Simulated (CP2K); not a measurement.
# AM1 run of CH4BBr (SMILES BCBr)

Aim: the energy difference between two shapes of CH4BBr at AM1, from 2 runs. 

The results are computed with CP2K 2026.2.

2 further runs of the same task are left out: 2 set aside as unsound or not needed.

**1. The system as given**

The species is CH4BBr (7 atoms), meant as a singlet with charge 0. SMILES: `BCBr`. The shape is that of a GFN2-xTB optimisation.

Bond lengths: B1–C2 1.562 Å, C2–Br3 1.966 Å, B1–H4 1.172 Å, B1–H5 1.170 Å, C2–H6 1.083 Å, C2–H7 1.084 Å. Angles: B1–C2–Br3 76.6°, B1–C2–H6 122.0°, B1–C2–H7 122.0°, Br3–C2–H6 107.6°, Br3–C2–H7 107.6°, C2–B1–H4 119.2°, C2–B1–H5 119.3°, H6–C2–H7 111.7°, H4–B1–H5 120.8°.

**2. The energy at AM1**

Input file molecule.pdb:

```
HETATM    1 B    MOL A   1      -0.225  -0.795  -0.200  1.00  0.00           B
HETATM    2 C    MOL A   1       0.470   0.507   0.311  1.00  0.00           C
HETATM    3 Br   MOL A   1      -1.170   1.172  -0.545  1.00  0.00          BR
HETATM    4 H    MOL A   1       0.083  -1.236  -1.241  1.00  0.00           H
HETATM    5 H    MOL A   1      -0.910  -1.402   0.529  1.00  0.00           H
HETATM    6 H    MOL A   1       1.312   0.950  -0.207  1.00  0.00           H
HETATM    7 H    MOL A   1       0.439   0.804   1.353  1.00  0.00           H
END
```

Input file gas.inp:

```
&GLOBAL
 PROJECT gas
 RUN_TYPE ENERGY
 PRINT_LEVEL MEDIUM
&END GLOBAL
&FORCE_EVAL
 METHOD Quickstep
 &DFT
  CHARGE 0
  MULTIPLICITY 1
  &QS
   METHOD AM1
   EPS_DEFAULT 1.0E-10
   &SE
    &COULOMB
     CUTOFF [angstrom] 50
     RC_RANGE [angstrom] 0
    &END COULOMB
    &EXCHANGE
     CUTOFF [angstrom] 50
     RC_RANGE [angstrom] 0
    &END EXCHANGE
   &END SE
  &END QS
  &POISSON
   PERIODIC NONE
   POISSON_SOLVER ANALYTIC
  &END POISSON
  &SCF
   SCF_GUESS ATOMIC
   EPS_SCF 1.0E-07
   MAX_SCF 100
   ADDED_MOS 8
   &DIAGONALIZATION
    ALGORITHM STANDARD
   &END DIAGONALIZATION
   &MIXING
    METHOD DIRECT_P_MIXING
    ALPHA 0.4
   &END MIXING
  &END SCF
  &PRINT
   &MOMENTS
    PERIODIC F
    REFERENCE COM
    MAX_MOMENT 1
   &END MOMENTS
   &MO ON
    ENERGIES T
    OCCUPATION_NUMBERS T
    NDIGITS 6
    &EACH
     QS_SCF 0
    &END EACH
    ADD_LAST NUMERIC
   &END MO
   &HIRSHFELD OFF
   &END HIRSHFELD
  &END PRINT
 &END DFT
 &SUBSYS
  &CELL
   ABC [angstrom] 18.5 18.6 18.6
   PERIODIC NONE
  &END CELL
  &TOPOLOGY
   COORD_FILE_NAME molecule.pdb
   COORD_FILE_FORMAT PDB
   CONN_FILE_FORMAT OFF
   &CENTER_COORDINATES
   &END CENTER_COORDINATES
  &END TOPOLOGY
 &END SUBSYS
&END FORCE_EVAL
```

Run with:

```console
$ OMP_NUM_THREADS=1 cp2k.psmp -i gas.inp -o gas.out
```

The program printed (excerpt; [...] marks lines left out):

```text
CP2K| version string:                                       CP2K version 2026.2
[...]
 GLOBAL| Method name                                                        CP2K
[...]
 GLOBAL| Run type                                                         ENERGY
[...]
 *** WARNING in qs_environment.F:2210 :: More added MOs requested than     ***
 *** available. The full set of unoccupied MOs will be used. Use           ***
 *** 'ADDED_MOS -1' to always use all available MOs and to get rid of this ***
[...]
                             - Atoms:                                          7
[...]
                             - Spherical basis functions:                     16
[...]
 Number of electrons:                                                         18
[...]
     1 P_Mix/Diag. 0.40E+00    0.0     0.78708661       -18.3464930245 -1.83E+01
[...]
    22 DIIS/Diag.  0.86E-07    0.0     0.00000010       -22.2429562202 -8.17E-14
  *** SCF run converged in    22 steps ***
  Core-core repulsion energy [eV]:                            782.49849465325792
  Core Hamiltonian energy [eV]:                              -955.16880385723346
  Two-electron integral energy [eV]:                         -865.18262121779094
  Electronic energy [eV]:                                   -1387.76011446612893
  Total energy [eV]:                                         -605.26161981287100
  Atomic reference energy [eV]:                               605.92495724117532
  Heat of formation [kcal/mol]:                                15.29692570607503
[...]
 SE_DIPOLE| Moment [Debye]         -0.76896664      -0.70144013      -0.49917077
 SE_DIPOLE| Derivative [a.u.]       0.00000000       0.00000000       0.00000000
 ENERGY| Total FORCE_EVAL ( QS ) energy [hartree]            -22.242956220215884
[...]
```

It took 0.24 s on 1 thread of Arm Neoverse V2, shared host.

**3. The distorted shape at the same level**

Input file molecule.pdb:

```
HETATM    1 B    MOL A   1      -0.299  -0.851  -0.285  1.00  0.00           B
HETATM    2 C    MOL A   1       0.541   0.533   0.325  1.00  0.00           C
HETATM    3 Br   MOL A   1      -1.149   1.223  -0.573  1.00  0.00          BR
HETATM    4 H    MOL A   1       0.077  -1.220  -1.247  1.00  0.00           H
HETATM    5 H    MOL A   1      -0.903  -1.413   0.416  1.00  0.00           H
HETATM    6 H    MOL A   1       1.357   1.011  -0.195  1.00  0.00           H
HETATM    7 H    MOL A   1       0.387   0.849   1.223  1.00  0.00           H
END
```

Input file gas.inp:

```
&GLOBAL
  PROJECT_NAME gas
  RUN_TYPE ENERGY
  PRINT_LEVEL MEDIUM
&END

&FORCE_EVAL
  METHOD QUICKSTEP
  &DFT
    &QS
      METHOD AM1
      EPS_DEFAULT 1.0E-10
      &SE
        &COULOMB
          CUTOFF [angstrom] 50
          RC_RANGE [angstrom] 0
        &END
        &EXCHANGE
          CUTOFF [angstrom] 50
          RC_RANGE [angstrom] 0
        &END
      &END
    &END
    &POISSON
      PERIODIC NONE
      POISSON_SOLVER ANALYTIC
    &END
    &SCF
      SCF_GUESS ATOMIC
      EPS_SCF 1.0E-07
      MAX_SCF 100
      ADDED_MOS 8
      &DIAGONALIZATION
        ALGORITHM STANDARD
      &END
      &MIXING
        METHOD DIRECT_P_MIXING
        ALPHA 0.4
      &END
    &END
    &PRINT
      &MOMENTS
        PERIODIC F
        REFERENCE COM
        MAX_MOMENT 1
      &END
      &MO ON
        ENERGIES T
        OCCUPATION_NUMBERS T
        NDIGITS 6
        &EACH
          QS_SCF 0
        &END
        ADD_LAST NUMERIC
      &END
      &HIRSHFELD OFF
      &END
    &END
  &END
  &SUBSYS
    &CELL
      ABC 18.5 18.6 18.5
      PERIODIC NONE
    &END
    &TOPOLOGY
      COORD_FILE_NAME molecule.pdb
      COORD_FILE_FORMAT PDB
      CONN_FILE_FORMAT OFF
      &CENTER_COORDINATES
      &END
    &END
  &END
&END
```

Run with:

```console
$ OMP_NUM_THREADS=1 cp2k.psmp -i gas.inp -o gas.out
```

The program printed (excerpt; [...] marks lines left out):

```text
CP2K| version string:                                       CP2K version 2026.2
[...]
 GLOBAL| Method name                                                        CP2K
[...]
 GLOBAL| Run type                                                         ENERGY
[...]
 *** WARNING in qs_environment.F:2210 :: More added MOs requested than     ***
 *** available. The full set of unoccupied MOs will be used. Use           ***
 *** 'ADDED_MOS -1' to always use all available MOs and to get rid of this ***
[...]
                             - Atoms:                                          7
[...]
                             - Spherical basis functions:                     16
[...]
 Number of electrons:                                                         18
[...]
     1 P_Mix/Diag. 0.40E+00    0.0     0.76145839       -18.2853373153 -1.83E+01
[...]
    22 DIIS/Diag.  0.66E-07    0.0     0.00000005       -22.1891315245 -8.53E-14
  *** SCF run converged in    22 steps ***
  Core-core repulsion energy [eV]:                            774.72412003083673
  Core Hamiltonian energy [eV]:                              -958.66414065662298
  Two-electron integral energy [eV]:                         -839.71390946369434
  Electronic energy [eV]:                                   -1378.52109538847026
  Total energy [eV]:                                         -603.79697535763341
  Atomic reference energy [eV]:                               605.92495724117532
  Heat of formation [kcal/mol]:                                49.07243189883287
[...]
 SE_DIPOLE| Moment [Debye]         -0.75890474      -0.02752473      -0.41978841
 SE_DIPOLE| Derivative [a.u.]       0.00000000       0.00000000       0.00000000
 ENERGY| Total FORCE_EVAL ( QS ) energy [hartree]            -22.189131524531227
[...]
```

Run time: 0.24 s. Hardware: 1 thread of Arm Neoverse V2, shared host.

**4. What came out**

At AM1:

```
                              quantity          value
             first shape: total energy   -22.24296 Eh
            first shape: dipole moment         1.15 D
              first shape: HOMO energy      -11.18 eV
              first shape: LUMO energy        0.02 eV
            first shape: HOMO–LUMO gap       11.20 eV
        first shape: heat of formation  15.3 kcal/mol
         distorted shape: total energy   -22.18913 Eh
        distorted shape: dipole moment         0.87 D
          distorted shape: HOMO energy      -11.02 eV
          distorted shape: LUMO energy        0.05 eV
        distorted shape: HOMO–LUMO gap       11.06 eV
    distorted shape: heat of formation  49.1 kcal/mol
energy change with the atoms displaced       1.465 eV
```

**Reading.** With the atoms displaced the energy rises by 1.46 eV (34 kcal/mol). The first shape isn't relaxed at this level, so the change isn't measured from a minimum.
